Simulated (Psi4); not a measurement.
# MP2/cc-pV(D+d)Z (density fitting, density fitting for correlation, sweep point 2) run of BSiN2H5 (SMILES N[SiH]1BN1)

Aim: the vertical electron affinity of BSiN2H5 at MP2/cc-pV(D+d)Z (density fitting, density fitting for correlation, sweep point 2), from 2 runs. 

The results are computed with Psi4 1.11.

**1. Starting point**

BSiN2H5 has 9 atoms, charge 0, and is taken as a singlet. SMILES: `N[SiH]1BN1`. The shape is that of a PBE0-D4/def2-TZVP optimisation. This is one conformer, not always the lowest.

Bond lengths: N1–Si2 1.702 Å, Si2–B3 1.914 Å, Si2–N4 1.755 Å, B3–N4 1.389 Å, N1–H5 1.006 Å, N1–H6 1.005 Å, Si2–H7 1.482 Å, B3–H8 1.190 Å, N4–H9 1.011 Å. Some angles: N1–Si2–B3 127.2°, N1–Si2–N4 121.8°, B3–Si2–N4 44.2°, Si2–B3–N4 61.8°, Si2–N4–B3 74.0°, N1–Si2–H7 105.5°, B3–Si2–H7 127.1°, N4–Si2–H7 113.4°, Si2–N1–H5 122.6°, Si2–N1–H6 123.2°.

**2. The energy at MP2/cc-pV(D+d)Z (density fitting, density fitting for correlation, sweep point 2)**

File calc.dat:

```
memory 1600 MB

molecule molecule1 {
  0 1
  N     -1.20526732     3.00107406     0.41233824
  Si     0.48925009     0.33164693     1.00249971
  B     -0.44200694    -3.07231673     0.20824782
  N      1.22926684    -1.83605790    -1.39537377
  H     -0.41819639     4.73055141     0.40232269
  H     -2.95137426     2.98066502    -0.33504844
  H      2.72347329     1.17333095     2.46647054
  H     -1.40085398    -5.10679588     0.21618467
  H      2.14294943    -2.28959217    -3.01014474
  units au
  symmetry c1
}

set {
  basis           cc-pV(D+d)Z
  puream          true
  scf_type        df
  num_frozen_docc 8
}

result, w = energy('mp2', return_wfn=True)
```

On the command line:

```console
$ psi4 calc.dat calc.out -n 1
```

calc.out:

```text
Psi4 1.11 release

   => Loading Basis Set <=

    Name: CC-PV(D+D)Z
    Role: ORBITAL
    Keyword: BASIS

         ---------------------------------------------------------
                                   SCF
                              RHF Reference
                        1 Threads,   1525 MiB Core
         ---------------------------------------------------------

  ==> Geometry <==

    Molecular point group: c1
    Full point group: C1

    Geometry (in Bohr), charge = 0, multiplicity = 1:

       Center              X                  Y                   Z               Mass
    ------------   -----------------  -----------------  -----------------  -----------------
         N           -1.333743613474     3.094533158370     0.185885192609    14.003074004430
         SI           0.360773796526     0.425106028370     0.776046662609    27.976926534650
         B           -0.570483233474    -2.978857631630    -0.018205227391    11.009305360000
         N            1.100790546526    -1.742598801630    -1.621826817391    14.003074004430
         H           -0.546672683474     4.824010508370     0.175869642609     1.007825032230
         H           -3.079850553474     3.074124118370    -0.561501487391     1.007825032230
         H            2.594996996526     1.266790048370     2.240017492609     1.007825032230
         H           -1.529330273474    -5.013336781630    -0.010268377391     1.007825032230
         H            2.014473136526    -2.196133071630    -3.236597787391     1.007825032230

  Running in c1 symmetry.

  Rotational constants: A =      0.54307  B =      0.14094  C =      0.13840 [cm^-1]
  Rotational constants: A =  16280.91107  B =   4225.29415  C =   4148.98770 [MHz]
  Nuclear repulsion =  149.962674471596983

  Charge       = 0
  Multiplicity = 1
  Electrons    = 38
  Nalpha       = 19
  Nbeta        = 19

  ==> Algorithm <==

  SCF Algorithm Type is DF.
  DIIS enabled.
  MOM disabled.
  Fractional occupation disabled.
  Guess Type is SAD.
  Energy threshold   = 1.00e-08
  Density threshold  = 1.00e-08
  Integral threshold = 1.00e-12

  ==> Primary Basis <==

  Basis Set: CC-PV(D+D)Z
    Blend: CC-PV(D+D)Z
    Number of shells: 42
    Number of basis functions: 90
    Number of Cartesian functions: 95
    Spherical Harmonics?: true
    Max angular momentum: 2

   => Loading Basis Set <=

    Name: (CC-PV(D+D)Z AUX)
    Role: JKFIT
    Keyword: DF_BASIS_SCF

  ==> Integral Setup <==

  DFHelper Memory: AOs need 0.029 GiB; user supplied 1.118 GiB.
  SCF_SUBTYPE=INCORE selected. In-core MEM_DF algorithm will be used.
  Using in-core AOs.

  ==> MemDFJK: Density-Fitted J/K Matrices <==

    J tasked:                   Yes
    K tasked:                   Yes
    wK tasked:                   No
    Memory [MiB]:              1144
    Algorithm:                 Core
    Schwarz Cutoff:           1E-12
    Mask sparsity (%):       0.2716
    Fitting Condition:        1E-10

   => Auxiliary Basis Set <=

  Basis Set: (CC-PV(D+D)Z AUX)
    Blend: CC-PVDZ-JKFIT
    Number of shells: 153
    Number of basis functions: 437
    Number of Cartesian functions: 498
    Spherical Harmonics?: true
    Max angular momentum: 3

  Minimum eigenvalue in the overlap matrix is 3.0003583193E-03.
  Reciprocal condition number of the overlap matrix is 6.2117605985E-04.
    Using symmetric orthogonalization.

  ==> Pre-Iterations <==

  SCF Guess: Superposition of Atomic Densities via on-the-fly atomic UHF (no occupation information).

   -------------------------
    Irrep   Nso     Nmo
   -------------------------
     A         90      90
   -------------------------
    Total      90      90
   -------------------------

  ==> Iterations <==

                           Total Energy        Delta E     RMS |[F,P]|

   @DF-RHF iter SAD:  -424.69760365549018   -4.24698e+02   0.00000e+00
   @DF-RHF iter   1:  -425.32679270146008   -6.29189e-01   5.84992e-03 ADIIS/DIIS
   @DF-RHF iter   2:  -425.42656308491223   -9.97704e-02   3.21253e-03 ADIIS/DIIS
   @DF-RHF iter   3:  -425.46244433406156   -3.58812e-02   4.63790e-04 ADIIS/DIIS
   @DF-RHF iter   4:  -425.46365187930593   -1.20755e-03   1.60860e-04 ADIIS/DIIS
   @DF-RHF iter   5:  -425.46377917133390   -1.27292e-04   3.48371e-05 DIIS
   @DF-RHF iter   6:  -425.46378669873957   -7.52741e-06   1.09915e-05 DIIS
   @DF-RHF iter   7:  -425.46378786288790   -1.16415e-06   2.69742e-06 DIIS
   @DF-RHF iter   8:  -425.46378797944215   -1.16554e-07   9.23475e-07 DIIS
   @DF-RHF iter   9:  -425.46378799386559   -1.44234e-08   3.01968e-07 DIIS
   @DF-RHF iter  10:  -425.46378799528816   -1.42256e-09   6.76259e-08 DIIS
   @DF-RHF iter  11:  -425.46378799535478   -6.66205e-11   1.86791e-08 DIIS
   @DF-RHF iter  12:  -425.46378799535978   -5.00222e-12   5.04467e-09 DIIS
  Energy and wave function converged.

  ==> Post-Iterations <==

    Orbital Energies [Eh]
    ---------------------

    Doubly Occupied:

       1A    -68.784438     2A    -15.545594     3A    -15.538126
       4A     -7.594561     5A     -6.127427     6A     -4.235388
       7A     -4.233883     8A     -4.233357     9A     -1.154513
      10A     -1.127729    11A     -0.759741    12A     -0.671755
      13A     -0.653087    14A     -0.594441    15A     -0.527824
      16A     -0.484128    17A     -0.424095    18A     -0.413061
      19A     -0.338028

    Virtual:

      20A      0.138678    21A      0.178559    22A      0.190104
      23A      0.203597    24A      0.244378    25A      0.256098
      26A      0.270699    27A      0.298385    28A      0.311809
      29A      0.319638    30A      0.415501    31A      0.421114
      32A      0.478706    33A      0.511484    34A      0.541516
      35A      0.594602    36A      0.623916    37A      0.655097
      38A      0.688246    39A      0.702372    40A      0.746536
      41A      0.783457    42A      0.826452    43A      0.880655
      44A      0.899989    45A      0.964089    46A      0.975977
      47A      1.021648    48A      1.055651    49A      1.066549
      50A      1.078593    51A      1.105862    52A      1.129091
      53A      1.219876    54A      1.273726    55A      1.330906
      56A      1.419934    57A      1.437363    58A      1.455515
      59A      1.562469    60A      1.626582    61A      1.739282
      62A      1.778050    63A      1.814379    64A      1.834494
      65A      1.839450    66A      1.904599    67A      1.987586
      68A      1.992339    69A      2.054939    70A      2.171721
      71A      2.277615    72A      2.322637    73A      2.363381
      74A      2.388418    75A      2.424078    76A      2.507735
      77A      2.569995    78A      2.613241    79A      2.633241
      80A      2.762711    81A      2.804058    82A      2.938745
      83A      3.154648    84A      3.303790    85A      3.322052
      86A      3.410247    87A      3.433625    88A      3.526438
      89A      3.598048    90A      3.652040

    Final Occupation by Irrep:
              A
    DOCC [    19 ]
    NA   [    19 ]
    NB   [    19 ]

  @DF-RHF Final Energy:  -425.46378799535978

   => Energetics <=

    Nuclear Repulsion Energy =            149.9626744715969835
    One-Electron Energy =                -883.9705729296048276
    Two-Electron Energy =                 308.5441104626480637
    Total Energy =                       -425.4637879953597803

Computation Completed

Properties will be evaluated at   0.000000,   0.000000,   0.000000 [a0]

Properties computed using the SCF density matrix

 Multipole Moments:

 ------------------------------------------------------------------------------------
     Multipole            Electronic (a.u.)      Nuclear  (a.u.)        Total (a.u.)
 ------------------------------------------------------------------------------------

 L = 1.  Multiply by 2.5417464519 to convert [e a0] to [Debye]
 Dipole X            :          0.0092876            0.0213621            0.0306497
 Dipole Y            :         -1.9149909            2.4761916            0.5612006
 Dipole Z            :          0.1239481           -0.6704448           -0.5464967
 Magnitude           :                                                    0.7839287

 ------------------------------------------------------------------------------------

	total time  =          3 seconds =       0.05 minutes

  //>>>>>>>>>>>>>>>>>>>>>>>>>>>>>>>>>>>//
  //               DFMP2               //
  //<<<<<<<<<<<<<<<<<<<<<<<<<<<<<<<<<<<//

   => Loading Basis Set <=

    Name: (CC-PV(D+D)Z AUX)
    Role: RIFIT
    Keyword: DF_BASIS_MP2

	 --------------------------------------------------------
	                          DF-MP2
	      2nd-Order Density-Fitted Moller-Plesset Theory
	              RMP2 Wavefunction,   1 Threads

	 --------------------------------------------------------

   => Auxiliary Basis Set <=

  Basis Set: (CC-PV(D+D)Z AUX)
    Blend: CC-PVDZ-RI
    Number of shells: 108
    Number of basis functions: 314
    Number of Cartesian functions: 363
    Spherical Harmonics?: true
    Max angular momentum: 3

	 --------------------------------------------------------
	                 NBF =    90, NAUX =   314
	 --------------------------------------------------------
	   CLASS    FOCC     OCC    AOCC    AVIR     VIR    FVIR
	   PAIRS       8      19      11      71      71       0
	 --------------------------------------------------------

	-----------------------------------------------------------
	 ==================> DF-MP2 Energies <====================
	-----------------------------------------------------------
	 Reference Energy          =    -425.4637879953597803 [Eh]
	 Singles Energy            =      -0.0000000000000000 [Eh]
	 Same-Spin Energy          =      -0.1243588157865132 [Eh]
	 Opposite-Spin Energy      =      -0.3906656376522299 [Eh]
	 Correlation Energy        =      -0.5150244534387430 [Eh]
	 Total Energy              =    -425.9788124487985215 [Eh]
	-----------------------------------------------------------
	 ================> DF-SCS-MP2 Energies <==================
	-----------------------------------------------------------
	 SCS Same-Spin Scale       =       0.3333333333333333 [-]
	 SCS Opposite-Spin Scale   =       1.2000000000000000 [-]
	 SCS Same-Spin Energy      =      -0.0414529385955044 [Eh]
	 SCS Opposite-Spin Energy  =      -0.4687987651826758 [Eh]
	 SCS Correlation Energy    =      -0.5102517037781802 [Eh]
	 SCS Total Energy          =    -425.9740396991379612 [Eh]
	-----------------------------------------------------------

	total time  =          0 seconds =       0.00 minutes

    Psi4 run time: 0:00:03.92
```

Wall time 6.6 s (1 thread of Intel Xeon at 2.50GHz (Skylake/Cascade Lake), shared host); peak memory 0.29 GiB.

(Part 1 of 2 ends here.)
